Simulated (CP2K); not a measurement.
# MNDO run of CH7B3 (SMILES BBCB)

What is the vertical ionisation energy of CH7B3 at MNDO? 

The calculation is run with CP2K 2026.2.

4 further runs of the same task are left out: 1 that didn't finish, 3 set aside as unsound or not needed.

## Step 1: The system as given

CH7B3: 11 atoms, total charge 0, spin state singlet. As SMILES, `BBCB`. The shape is that of a GFN2-xTB optimisation. This is one conformer, not always the lowest.

Bond lengths: B1–B2 1.622 Å, B2–C3 1.594 Å, C3–B4 1.561 Å, B1–H5 1.174 Å, B1–H6 1.174 Å, B2–H7 1.178 Å, C3–H8 1.091 Å, C3–H9 1.089 Å, B4–H10 1.171 Å, B4–H11 1.171 Å. Some angles: B1–B2–C3 122.2°, B2–C3–B4 105.8°, B1–B2–H7 122.8°, C3–B2–H7 115.0°, B2–B1–H5 122.3°, B2–B1–H6 123.2°, B2–C3–H8 106.4°, B2–C3–H9 111.9°, B4–C3–H8 110.2°, B4–C3–H9 113.1°.

## Step 2: The energy at MNDO

Input file molecule.xyz:

```xyz
11

B     -1.257910     1.554200     0.216600
B      0.169490     0.787790     0.301720
C      0.275040    -0.792670     0.482380
B      0.836640    -1.339130    -0.867340
H     -1.821820     1.720610    -0.799580
H     -1.811360     1.989240     1.156280
H      1.202160     1.351360     0.234080
H      0.992480    -0.964090     1.285570
H     -0.681120    -1.234560     0.757700
H      1.987050    -1.316440    -1.082450
H      0.109370    -1.756310    -1.684970
```

Input file gas.inp:

```
&GLOBAL
   PROJECT gas
   RUN_TYPE ENERGY
   PRINT_LEVEL MEDIUM
&END

&FORCE_EVAL
   METHOD Quickstep
   &DFT
      &QS
         METHOD MNDO
         EPS_DEFAULT 1.0E-10
         &SE
            &COULOMB
               CUTOFF [angstrom] 50
               RC_RANGE [angstrom] 0
            &END
            &EXCHANGE
               CUTOFF [angstrom] 50
               RC_RANGE [angstrom] 0
            &END
         &END
      &END
      &POISSON
         PERIODIC NONE
         POISSON_SOLVER ANALYTIC
      &END
      &SCF
         SCF_GUESS ATOMIC
         EPS_SCF 1.0E-07
         MAX_SCF 100
         &DIAGONALIZATION
            ALGORITHM STANDARD
         &END
         &MIXING
            METHOD DIRECT_P_MIXING
            ALPHA 0.4
         &END
      &END
      &PRINT
         &MOMENTS
            PERIODIC F
            REFERENCE COM
            MAX_MOMENT 1
         &END
         &MO ON
            ENERGIES T
            OCCUPATION_NUMBERS T
            NDIGITS 6
            &EACH
               QS_SCF 0
            &END
            ADD_LAST NUMERIC
         &END
         &HIRSHFELD OFF
         &END
      &END
   &END
   &SUBSYS
      &CELL
         ABC 13.8 13.7 13
         PERIODIC NONE
      &END
      &TOPOLOGY
         COORD_FILE_NAME molecule.xyz
         COORD_FILE_FORMAT XYZ
         &CENTER_COORDINATES
         &END
      &END
   &END
&END
```

Started as:

```console
$ OMP_NUM_THREADS=1 cp2k.psmp -i gas.inp > gas.out 2>&1
```

The log of the run:

```text
CP2K| version string:                                       CP2K version 2026.2
[...]
 GLOBAL| Method name                                                        CP2K
[...]
 GLOBAL| Run type                                                         ENERGY
[...]
                             - Atoms:                                         11
[...]
                             - Spherical basis functions:                     23
[...]
 Number of electrons:                                                         20
[...]
     1 P_Mix/Diag. 0.40E+00    0.0     0.74277031        -9.3916116798 -9.39E+00
[...]
    17 DIIS/Diag.  0.33E-07    0.0     0.00000003       -16.0814001550 -1.10E-13
  *** SCF run converged in    17 steps ***
  Core-core repulsion energy [eV]:                           1010.77018578021057
  Core Hamiltonian energy [eV]:                              -615.66552703262278
  Two-electron integral energy [eV]:                        -1665.40362263419593
  Electronic energy [eV]:                                   -1448.36733834972074
  Total energy [eV]:                                         -437.59715256951011
  Atomic reference energy [eV]:                               437.67189928401746
  Heat of formation [kcal/mol]:                                 1.72370032174123
[...]
 SE_DIPOLE| Moment [Debye]          0.03568949       0.09817727      -0.51608213
 SE_DIPOLE| Derivative [a.u.]       0.00000000       0.00000000       0.00000000
 ENERGY| Total FORCE_EVAL ( QS ) energy [hartree]            -16.081400155033855
[...]
```

Run time: 0.95 s. Hardware: 1 thread of Intel Xeon 6975P-C (Granite Rapids), shared host; peak memory 0.19 GiB.

## Step 3: The doublet cation

molecule.xyz is that of step 2.

Input file qs.inp:

```
&FORCE_EVAL
   METHOD Quickstep
   &DFT
      CHARGE 1
      MULTIPLICITY 2
      SPIN_POLARIZED T
      &QS
         METHOD MNDO
         EPS_DEFAULT 1.0E-10
         &SE
            &COULOMB
               CUTOFF [angstrom] 50
               RC_RANGE [angstrom] 0
            &END
            &EXCHANGE
               CUTOFF [angstrom] 50
               RC_RANGE [angstrom] 0
            &END
         &END
      &END
      &POISSON
         PERIODIC NONE
         POISSON_SOLVER ANALYTIC
      &END
      &SCF
         SCF_GUESS ATOMIC
         EPS_SCF 1.0E-07
         MAX_SCF 50
         &OT
            MINIMIZER DIIS
            PRECONDITIONER FULL_ALL
         &END
         &OUTER_SCF
            EPS_SCF 1.0E-07
            MAX_SCF 10
         &END
      &END
      &PRINT
         &MOMENTS
            PERIODIC F
            REFERENCE COM
            MAX_MOMENT 1
         &END
         &MO_CUBES
            NLUMO 3
            NHOMO -1
            WRITE_CUBE F
         &END
         &HIRSHFELD OFF
         &END
      &END
   &END
   &SUBSYS
      &CELL
         ABC 13.8 13.7 13
         PERIODIC NONE
      &END
      &TOPOLOGY
         COORD_FILE_NAME molecule.xyz
         COORD_FILE_FORMAT XYZ
         &CENTER_COORDINATES
         &END
      &END
   &END
&END

&GLOBAL
   PROJECT_NAME qs
   RUN_TYPE ENERGY
   PRINT_LEVEL MEDIUM
&END
```

Started as:

```console
$ OMP_NUM_THREADS=1 cp2k.psmp -i qs.inp -o qs.out
```

The log of the run:

```text
CP2K| version string:                                       CP2K version 2026.2
[...]
 GLOBAL| Method name                                                        CP2K
[...]
 GLOBAL| Run type                                                         ENERGY
[...]
                             - Atoms:                                         11
[...]
                             - Spherical basis functions:                     23
[...]
 Number of electrons:                                                         10
[...]
     1 OT DIIS     0.15E+00    0.0     0.19686416       -10.7235990928 -1.07E+01
[...]
    16 OT DIIS     0.15E+00    0.0     0.00000009       -15.6620648910 -8.99E-13
  *** SCF run converged in    16 steps ***
  Core-core repulsion energy [eV]:                           1010.77018578021057
  Core Hamiltonian energy [eV]:                              -596.62688298363264
  Two-electron integral energy [eV]:                        -1680.65952506405915
  Electronic energy [eV]:                                   -1436.95664551566233
  Total energy [eV]:                                         -426.18645973545165
  Atomic reference energy [eV]:                               437.67189928401746
  Heat of formation [kcal/mol]:                               264.86054906493808
[...]
 SE_DIPOLE| Moment [Debye]          0.74328996      -1.19932048      -1.02211136
 SE_DIPOLE| Derivative [a.u.]       0.00000000       0.00000000       0.00000000
 *** WARNING in qs_scf_post_se.F:140 :: Printing of MO cube files not ***
 *** implemented for Semi-Empirical method.                           ***
 ENERGY| Total FORCE_EVAL ( QS ) energy [hartree]            -15.662064891005773
[...]
```

Wall time 1.6 s (1 thread of Intel Xeon 6975P-C (Granite Rapids), shared host); peak memory 0.19 GiB.

## Step 4: What came out

Level: MNDO.

| quantity | value |
| --- | --- |
| singlet CH7B3: total energy | -16.08140 Eh |
| singlet CH7B3: dipole moment | 0.53 D |
| singlet CH7B3: HOMO energy | -11.66 eV |
| singlet CH7B3: heat of formation | 1.7 kcal/mol |
| doublet cation: total energy | -15.66206 Eh |
| doublet cation: heat of formation | 264.9 kcal/mol |
| vertical ionisation energy (to the doublet cation) | 11.411 eV |

**Reading.** The vertical ionisation energy comes to 11.41 eV (1101 kJ/mol).
